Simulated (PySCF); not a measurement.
# C2H8B2: spin-spin couplings at several levels of theory, part 2 of 4

PySCF 2.14.0. Atoms count from 0. The steps go on from the part before.

### 5 J couplings: KT2/pcJ-1

What the job is given:

```
{"job": {"kind": "j", "xc": "KT2", "basis": "pcJ-1"}, "charge": 0, "multiplicity": 1}
B     -0.870988     1.517811     0.443424
B     -0.171152     0.053317     0.070890
C     -1.037508    -1.230784    -0.234847
C      1.403678    -0.091995     0.100796
H     -1.097914     2.345405    -0.416213
H     -1.164978     1.847039     1.574334
H     -0.531215    -1.959075    -0.888689
H     -1.172961    -1.731892     0.744006
H     -2.049470    -1.037594    -0.620039
H      1.981527     0.839324     0.187228
H      1.645504    -0.711653     0.985594
H      1.770291    -0.661730    -0.769681
```

Method: KT2/pcJ-1 indirect spin-spin coupling, non-relativistic, gas phase.

The program printed:

```text
coarse grid: 9304 points
cycle   1  E = -133.0515161068  dE = -1.106e-01  |g| = 5.385e-01  |ddm| = 2.599e+00
cycle   2  E = -132.9596929812  dE =  9.182e-02  |g| = 7.779e-01  |ddm| = 1.179e+00
cycle   3  E = -133.1329159206  dE = -1.732e-01  |g| = 7.179e-02  |ddm| = 7.685e-01
cycle   4  E = -133.1346907022  dE = -1.775e-03  |g| = 1.891e-02  |ddm| = 1.159e-01
cycle   5  E = -133.1348098404  dE = -1.191e-04  |g| = 2.586e-03  |ddm| = 2.404e-02
cycle   6  E = -133.1348112040  dE = -1.364e-06  |g| = 1.641e-03  |ddm| = 4.451e-03
final grid: 87808 points
cycle   7  E = -133.1304619496  dE = -3.700e-04  |g| = 1.454e-02  |ddm| = 2.970e-02
cycle   8  E = -133.1304275882  dE =  3.436e-05  |g| = 1.621e-02  |ddm| = 2.113e-02
cycle   9  E = -133.1304939108  dE = -6.632e-05  |g| = 3.264e-03  |ddm| = 1.546e-02
cycle  10  E = -133.1304967497  dE = -2.839e-06  |g| = 8.229e-04  |ddm| = 3.615e-03
cycle  11  E = -133.1304969886  dE = -2.389e-07  |g| = 6.964e-05  |ddm| = 1.054e-03
cycle  12  E = -133.1304969892  dE = -5.990e-10  |g| = 5.206e-05  |ddm| = 1.219e-04
cycle  13  E = -133.1304969900  dE = -7.524e-10  |g| = 7.508e-06  |ddm| = 5.209e-05
converged SCF energy = -133.1304969900

Indirect spin-spin couplings (Hz)
  i      j    bonds     total        FC       PSO       DSO        SD
  0 B    1 B    1     51.974    53.507    -1.978     0.165     0.279
  0 B    2 C    2      6.833     7.032     0.033    -0.022    -0.210
  0 B    3 C    2      6.696     6.858     0.090    -0.017    -0.235
  0 B    4 H    1    115.300   116.874    -2.085     0.217     0.295
  0 B    5 H    1    115.983   117.549    -2.080     0.214     0.301
  0 B    6 H    3      6.479     6.435     0.458    -0.439     0.026
  0 B    7 H    3     -1.927    -1.836     0.154    -0.195    -0.050
  0 B    8 H    3      2.696     2.592     0.058    -0.003     0.048
  0 B    9 H    3      3.693     3.507     0.059     0.030     0.097
  0 B   10 H    3     -0.857    -0.783     0.266    -0.280    -0.060
  0 B   11 H    3      3.323     3.332     0.413    -0.399    -0.024
  1 B    2 C    1     30.644    32.172    -1.958     0.163     0.268
  1 B    3 C    1     28.841    30.336    -1.940     0.163     0.282
  1 B    4 H    2      4.609     4.803    -0.081    -0.161     0.048
  1 B    5 H    2      5.099     5.310    -0.071    -0.181     0.042
  1 B    6 H    2     -5.555    -5.164    -0.124    -0.336     0.068
  1 B    7 H    2     -5.007    -5.242     0.126    -0.166     0.276
  1 B    8 H    2     -2.472    -1.896    -0.234    -0.359     0.017
  1 B    9 H    2     -2.286    -1.644    -0.268    -0.377     0.003
  1 B   10 H    2     -4.906    -5.048     0.099    -0.191     0.234
  1 B   11 H    2     -5.160    -4.933    -0.045    -0.289     0.107
  2 C    3 C    2      0.085     0.308    -0.209    -0.013         -
  2 C    4 H    3     -1.902    -1.883     0.130    -0.149         -
  2 C    5 H    3     -1.605    -1.604     0.144    -0.145         -
  2 C    6 H    1    124.834   122.880     1.468     0.486         -
  2 C    7 H    1    106.686   104.364     1.823     0.498         -
  2 C    8 H    1    127.731   125.779     1.490     0.462         -
  2 C    9 H    3     12.703    12.793     0.292    -0.381         -
  2 C   10 H    3      0.062     0.108     0.022    -0.069         -
  2 C   11 H    3      5.334     5.407    -0.050    -0.023         -
  3 C    4 H    3     -2.224    -2.217     0.131    -0.138         -
  3 C    5 H    3     -1.864    -1.870     0.145    -0.139         -
  3 C    6 H    3      8.254     8.314    -0.064     0.004         -
  3 C    7 H    3     -1.230    -1.192     0.099    -0.137         -
  3 C    8 H    3     10.393    10.483     0.278    -0.368         -
  3 C    9 H    1    129.905   127.995     1.451     0.459         -
  3 C   10 H    1    109.660   107.409     1.753     0.498         -
  3 C   11 H    1    121.028   119.000     1.539     0.489         -
  4 H    5 H    2    -18.536   -18.176     1.536    -1.896         -
  4 H    6 H    4      3.475     3.541     0.907    -0.973         -
  4 H    7 H    4      3.783     3.869     1.019    -1.105         -
  4 H    8 H    4     -0.745    -0.732     0.116    -0.129         -
  4 H    9 H    4     -0.606    -0.594     0.138    -0.150         -
  4 H   10 H    4      1.821     1.900     1.127    -1.207         -
  4 H   11 H    4      5.104     5.165     0.739    -0.800         -
  5 H    6 H    4     -2.651    -2.582     1.204    -1.272         -
  5 H    7 H    4      5.341     5.376     0.187    -0.222         -
  5 H    8 H    4      2.229     2.269     0.449    -0.489         -
  5 H    9 H    4      0.814     0.840     0.293    -0.318         -
  5 H   10 H    4      6.495     6.540     0.394    -0.439         -
  5 H   11 H    4     -1.930    -1.859     1.215    -1.286         -
  6 H    7 H    2    -21.529   -21.686     2.709    -2.552         -
  6 H    8 H    2    -11.174   -11.290     2.999    -2.883         -
  6 H    9 H    4     -0.943    -0.857     1.308    -1.394         -
  6 H   10 H    4      1.908     1.987     0.172    -0.251         -
  6 H   11 H    4     -1.156    -1.180    -1.047     1.071         -
  7 H    8 H    2    -22.517   -22.671     2.735    -2.581         -
  7 H    9 H    4     -1.376    -1.272     1.311    -1.414         -
  7 H   10 H    4      4.625     4.659    -0.410     0.377         -
  7 H   11 H    4      3.867     3.966     0.827    -0.925         -
  8 H    9 H    4      2.945     3.046     1.377    -1.479         -
  8 H   11 H    4     -0.700    -0.603     1.095    -1.192         -
  9 H   10 H    2    -19.337   -19.477     2.822    -2.683         -
  9 H   11 H    2    -12.897   -13.021     2.973    -2.849         -
 10 H   11 H    2    -23.065   -23.229     2.652    -2.487         -
```

Wall time 16 s (1 thread of Arm Neoverse V1, shared host); peak memory 0.6 GiB.

This run: J(C2,H6) 120.0 Hz, J(B0,H4) 115.6 Hz, J(B0,B1) 52.0 Hz (means over like pairs).

### 6 J couplings: PBE0/pcJ-1

Settings changed since step 5:

```diff
@@ -1,2 +1,2 @@
-{"job": {"kind": "j", "xc": "KT2", "basis": "pcJ-1"}, "charge": 0, "multiplicity": 1}
+{"job": {"kind": "j", "xc": "PBE0", "basis": "pcJ-1"}, "charge": 0, "multiplicity": 1}
 B     -0.870988     1.517811     0.443424
```

Level: PBE0/pcJ-1 indirect spin-spin coupling, non-relativistic, gas phase.

The program printed:

```text
coarse grid: 9304 points
cycle   1  E = -130.4520988685  dE = -5.959e-02  |g| = 4.054e-01  |ddm| = 2.531e+00
cycle   2  E = -130.4453809641  dE =  6.718e-03  |g| = 4.414e-01  |ddm| = 6.950e-01
cycle   3  E = -130.4973973640  dE = -5.202e-02  |g| = 2.664e-02  |ddm| = 3.686e-01
cycle   4  E = -130.4975771506  dE = -1.798e-04  |g| = 1.250e-02  |ddm| = 4.588e-02
cycle   5  E = -130.4976301528  dE = -5.300e-05  |g| = 9.929e-04  |ddm| = 1.497e-02
cycle   6  E = -130.4976303669  dE = -2.141e-07  |g| = 5.275e-04  |ddm| = 1.591e-03
final grid: 87808 points
cycle   7  E = -130.5177481770  dE = -6.028e-05  |g| = 6.501e-03  |ddm| = 1.809e-02
cycle   8  E = -130.5177455779  dE =  2.599e-06  |g| = 7.345e-03  |ddm| = 1.075e-02
cycle   9  E = -130.5177595899  dE = -1.401e-05  |g| = 3.443e-04  |ddm| = 5.641e-03
cycle  10  E = -130.5177596209  dE = -3.098e-08  |g| = 1.521e-04  |ddm| = 5.551e-04
cycle  11  E = -130.5177596285  dE = -7.559e-09  |g| = 1.523e-05  |ddm| = 1.777e-04
cycle  12  E = -130.5177596285  dE = -5.633e-11  |g| = 5.924e-06  |ddm| = 2.332e-05
converged SCF energy = -130.5177596285

Indirect spin-spin couplings (Hz)
  i      j    bonds     total        FC       PSO       DSO        SD
  0 B    1 B    1     67.002    68.402    -1.935     0.163     0.371
  0 B    2 C    2      6.490     6.700     0.020    -0.022    -0.208
  0 B    3 C    2      6.281     6.459     0.072    -0.018    -0.232
  0 B    4 H    1    114.133   115.727    -2.151     0.218     0.339
  0 B    5 H    1    114.972   116.560    -2.146     0.215     0.343
  0 B    6 H    3      6.132     6.082     0.460    -0.439     0.028
  0 B    7 H    3     -1.179    -1.090     0.154    -0.195    -0.048
  0 B    8 H    3      3.094     2.994     0.067    -0.002     0.036
  0 B    9 H    3      4.009     3.828     0.068     0.031     0.081
  0 B   10 H    3     -0.277    -0.206     0.265    -0.279    -0.056
  0 B   11 H    3      3.367     3.371     0.413    -0.398    -0.019
  1 B    2 C    1     43.750    45.346    -2.053     0.162     0.296
  1 B    3 C    1     41.772    43.329    -2.035     0.162     0.316
  1 B    4 H    2      3.749     3.898    -0.051    -0.161     0.064
  1 B    5 H    2      4.310     4.475    -0.041    -0.181     0.058
  1 B    6 H    2     -6.160    -5.755    -0.137    -0.336     0.068
  1 B    7 H    2     -4.930    -5.197     0.144    -0.166     0.289
  1 B    8 H    2     -3.545    -2.962    -0.249    -0.360     0.026
  1 B    9 H    2     -3.483    -2.826    -0.288    -0.378     0.009
  1 B   10 H    2     -4.938    -5.107     0.114    -0.191     0.246
  1 B   11 H    2     -5.588    -5.362    -0.048    -0.289     0.111
  2 C    3 C    2      0.880     1.102    -0.209    -0.013         -
  2 C    4 H    3     -1.099    -1.077     0.126    -0.149         -
  2 C    5 H    3     -0.817    -0.813     0.141    -0.145         -
  2 C    6 H    1    122.337   120.317     1.525     0.495         -
  2 C    7 H    1    105.656   103.241     1.909     0.506         -
  2 C    8 H    1    124.211   122.183     1.555     0.474         -
  2 C    9 H    3     10.720    10.802     0.298    -0.381         -
  2 C   10 H    3      0.523     0.571     0.021    -0.069         -
  2 C   11 H    3      4.858     4.934    -0.053    -0.023         -
  3 C    4 H    3     -1.292    -1.280     0.126    -0.138         -
  3 C    5 H    3     -0.989    -0.990     0.140    -0.139         -
  3 C    6 H    3      7.232     7.294    -0.066     0.004         -
  3 C    7 H    3     -0.468    -0.429     0.098    -0.137         -
  3 C    8 H    3      8.830     8.913     0.284    -0.368         -
  3 C    9 H    1    126.238   124.255     1.512     0.471         -
  3 C   10 H    1    108.376   106.035     1.836     0.506         -
  3 C   11 H    1    118.616   116.511     1.607     0.498         -
  4 H    5 H    2    -14.210   -13.847     1.526    -1.889         -
  4 H    6 H    4      2.436     2.503     0.905    -0.972         -
  4 H    7 H    4      2.466     2.554     1.016    -1.103         -
  4 H    8 H    4     -0.604    -0.592     0.117    -0.128         -
  4 H    9 H    4     -0.439    -0.429     0.138    -0.149         -
  4 H   10 H    4      1.117     1.199     1.123    -1.205         -
  4 H   11 H    4      3.532     3.594     0.737    -0.799         -
  5 H    6 H    4     -1.857    -1.787     1.201    -1.271         -
  5 H    7 H    4      3.458     3.493     0.186    -0.221         -
  5 H    8 H    4      1.523     1.562     0.448    -0.487         -
  5 H    9 H    4      0.567     0.591     0.293    -0.317         -
  5 H   10 H    4      4.329     4.375     0.392    -0.438         -
  5 H   11 H    4     -1.396    -1.323     1.212    -1.284         -
  6 H    7 H    2    -18.457   -18.594     2.678    -2.542         -
  6 H    8 H    2    -10.017   -10.117     2.972    -2.871         -
  6 H    9 H    4     -0.425    -0.340     1.307    -1.392         -
  6 H   10 H    4      1.319     1.400     0.169    -0.249         -
  6 H   11 H    4     -0.661    -0.688    -1.045     1.072         -
  7 H    8 H    2    -18.960   -19.096     2.703    -2.568         -
  7 H    9 H    4     -0.900    -0.796     1.309    -1.413         -
  7 H   10 H    4      3.267     3.299    -0.410     0.378         -
  7 H   11 H    4      2.602     2.703     0.822    -0.924         -
  8 H    9 H    4      2.162     2.266     1.374    -1.478         -
  8 H   11 H    4     -0.346    -0.250     1.094    -1.190         -
  9 H   10 H    2    -16.345   -16.466     2.792    -2.670         -
  9 H   11 H    2    -11.319   -11.427     2.945    -2.836         -
 10 H   11 H    2    -19.781   -19.925     2.620    -2.477         -
```

Wall time 18 s (1 thread of Arm Neoverse V1, shared host); peak memory 0.76 GiB.

Key values: J(C2,H6) 117.6 Hz, J(B0,H4) 114.6 Hz, J(B0,B1) 67.0 Hz (means over like pairs).

### 7 J couplings: B97-2/pcJ-1

Settings changed since step 6:

```diff
@@ -1,2 +1,2 @@
-{"job": {"kind": "j", "xc": "PBE0", "basis": "pcJ-1"}, "charge": 0, "multiplicity": 1}
+{"job": {"kind": "j", "xc": "B97-2", "basis": "pcJ-1"}, "charge": 0, "multiplicity": 1}
 B     -0.870988     1.517811     0.443424
```

With the program's defaults for keys left out, this is: B97-2/pcJ-1 indirect spin-spin coupling, non-relativistic, gas phase.

The program printed:

```text
coarse grid: 9304 points
cycle   1  E = -130.5969259668  dE = -7.612e-02  |g| = 4.094e-01  |ddm| = 2.545e+00
cycle   2  E = -130.5869272030  dE =  9.999e-03  |g| = 4.591e-01  |ddm| = 7.202e-01
cycle   3  E = -130.6436117848  dE = -5.668e-02  |g| = 2.721e-02  |ddm| = 3.872e-01
cycle   4  E = -130.6438024821  dE = -1.907e-04  |g| = 1.293e-02  |ddm| = 4.802e-02
cycle   5  E = -130.6438587612  dE = -5.628e-05  |g| = 1.000e-03  |ddm| = 1.544e-02
cycle   6  E = -130.6438589778  dE = -2.166e-07  |g| = 5.196e-04  |ddm| = 1.583e-03
final grid: 87808 points
cycle   7  E = -130.6578716616  dE = -7.859e-05  |g| = 2.692e-03  |ddm| = 1.873e-02
cycle   8  E = -130.6578719445  dE = -2.829e-07  |g| = 2.066e-03  |ddm| = 4.840e-03
cycle   9  E = -130.6578732624  dE = -1.318e-06  |g| = 4.011e-04  |ddm| = 2.697e-03
cycle  10  E = -130.6578733024  dE = -3.997e-08  |g| = 1.270e-04  |ddm| = 4.002e-04
cycle  11  E = -130.6578733068  dE = -4.415e-09  |g| = 2.146e-05  |ddm| = 1.212e-04
cycle  12  E = -130.6578733069  dE = -1.195e-10  |g| = 4.841e-06  |ddm| = 2.346e-05
converged SCF energy = -130.6578733069

Indirect spin-spin couplings (Hz)
  i      j    bonds     total        FC       PSO       DSO        SD
  0 B    1 B    1     69.895    71.227    -1.819     0.163     0.324
  0 B    2 C    2      7.257     7.424     0.023    -0.022    -0.168
  0 B    3 C    2      7.240     7.375     0.070    -0.018    -0.188
  0 B    4 H    1    117.753   119.228    -2.029     0.216     0.337
  0 B    5 H    1    118.656   120.126    -2.025     0.213     0.341
  0 B    6 H    3      6.132     6.088     0.457    -0.439     0.026
  0 B    7 H    3     -0.859    -0.779     0.157    -0.195    -0.042
  0 B    8 H    3      3.076     2.980     0.063    -0.002     0.035
  0 B    9 H    3      3.939     3.772     0.063     0.031     0.073
  0 B   10 H    3      0.045     0.108     0.265    -0.280    -0.048
  0 B   11 H    3      3.554     3.558     0.411    -0.399    -0.017
  1 B    2 C    1     46.216    47.718    -1.951     0.161     0.288
  1 B    3 C    1     44.258    45.725    -1.933     0.161     0.304
  1 B    4 H    2      6.093     6.249    -0.042    -0.162     0.048
  1 B    5 H    2      6.581     6.751    -0.031    -0.182     0.043
  1 B    6 H    2     -4.749    -4.351    -0.118    -0.337     0.056
  1 B    7 H    2     -2.151    -2.376     0.140    -0.167     0.252
  1 B    8 H    2     -2.225    -1.660    -0.222    -0.361     0.018
  1 B    9 H    2     -2.413    -1.782    -0.257    -0.379     0.004
  1 B   10 H    2     -2.356    -2.489     0.112    -0.192     0.213
  1 B   11 H    2     -3.783    -3.549    -0.037    -0.290     0.092
  2 C    3 C    2      1.015     1.224    -0.196    -0.013         -
  2 C    4 H    3     -0.935    -0.913     0.127    -0.149         -
  2 C    5 H    3     -0.708    -0.704     0.141    -0.145         -
  2 C    6 H    1    117.096   115.108     1.494     0.494         -
  2 C    7 H    1    100.856    98.484     1.867     0.504         -
  2 C    8 H    1    118.647   116.648     1.528     0.472         -
  2 C    9 H    3     10.381    10.460     0.302    -0.381         -
  2 C   10 H    3      0.586     0.632     0.022    -0.068         -
  2 C   11 H    3      4.714     4.786    -0.050    -0.023         -
  3 C    4 H    3     -1.037    -1.026     0.126    -0.138         -
  3 C    5 H    3     -0.781    -0.782     0.139    -0.139         -
  3 C    6 H    3      6.971     7.028    -0.061     0.004         -
  3 C    7 H    3     -0.420    -0.381     0.099    -0.137         -
  3 C    8 H    3      8.573     8.653     0.288    -0.368         -
  3 C    9 H    1    120.693   118.737     1.486     0.470         -
  3 C   10 H    1    103.484   101.183     1.797     0.504         -
  3 C   11 H    1    113.391   111.320     1.575     0.496         -
  4 H    5 H    2    -10.603   -10.246     1.533    -1.890         -
  4 H    6 H    4      2.238     2.304     0.905    -0.972         -
  4 H    7 H    4      2.575     2.661     1.017    -1.103         -
  4 H    8 H    4     -0.421    -0.408     0.115    -0.128         -
  4 H    9 H    4     -0.286    -0.274     0.137    -0.149         -
  4 H   10 H    4      1.407     1.487     1.125    -1.205         -
  4 H   11 H    4      3.288     3.350     0.737    -0.799         -
  5 H    6 H    4     -1.477    -1.407     1.202    -1.271         -
  5 H    7 H    4      3.367     3.403     0.185    -0.221         -
  5 H    8 H    4      1.406     1.446     0.448    -0.487         -
  5 H    9 H    4      0.567     0.592     0.292    -0.317         -
  5 H   10 H    4      4.105     4.151     0.392    -0.438         -
  5 H   11 H    4     -0.941    -0.869     1.213    -1.285         -
  6 H    7 H    2    -15.768   -15.907     2.685    -2.546         -
  6 H    8 H    2     -8.264    -8.368     2.979    -2.875         -
  6 H    9 H    4     -0.293    -0.210     1.309    -1.393         -
  6 H   10 H    4      1.229     1.309     0.170    -0.249         -
  6 H   11 H    4     -0.406    -0.433    -1.046     1.073         -
  7 H    8 H    2    -16.285   -16.423     2.710    -2.572         -
  7 H    9 H    4     -0.773    -0.671     1.311    -1.413         -
  7 H   10 H    4      3.295     3.327    -0.410     0.379         -
  7 H   11 H    4      2.493     2.594     0.824    -0.924         -
  8 H    9 H    4      2.082     2.184     1.377    -1.478         -
  8 H   10 H    4      0.262     0.358     1.408    -1.504         -
  8 H   11 H    4     -0.295    -0.201     1.096    -1.191         -
  9 H   10 H    2    -13.984   -14.108     2.799    -2.674         -
  9 H   11 H    2     -9.452    -9.563     2.952    -2.841         -
 10 H   11 H    2    -16.827   -16.973     2.627    -2.481         -
```

It took 18 s on 1 thread of Arm Neoverse V1, shared host; peak memory 0.76 GiB.

Key values: J(B0,H4) 118.2 Hz, J(C2,H6) 112.4 Hz, J(B0,B1) 69.9 Hz (means over like pairs).

[end of part 2 of 4]
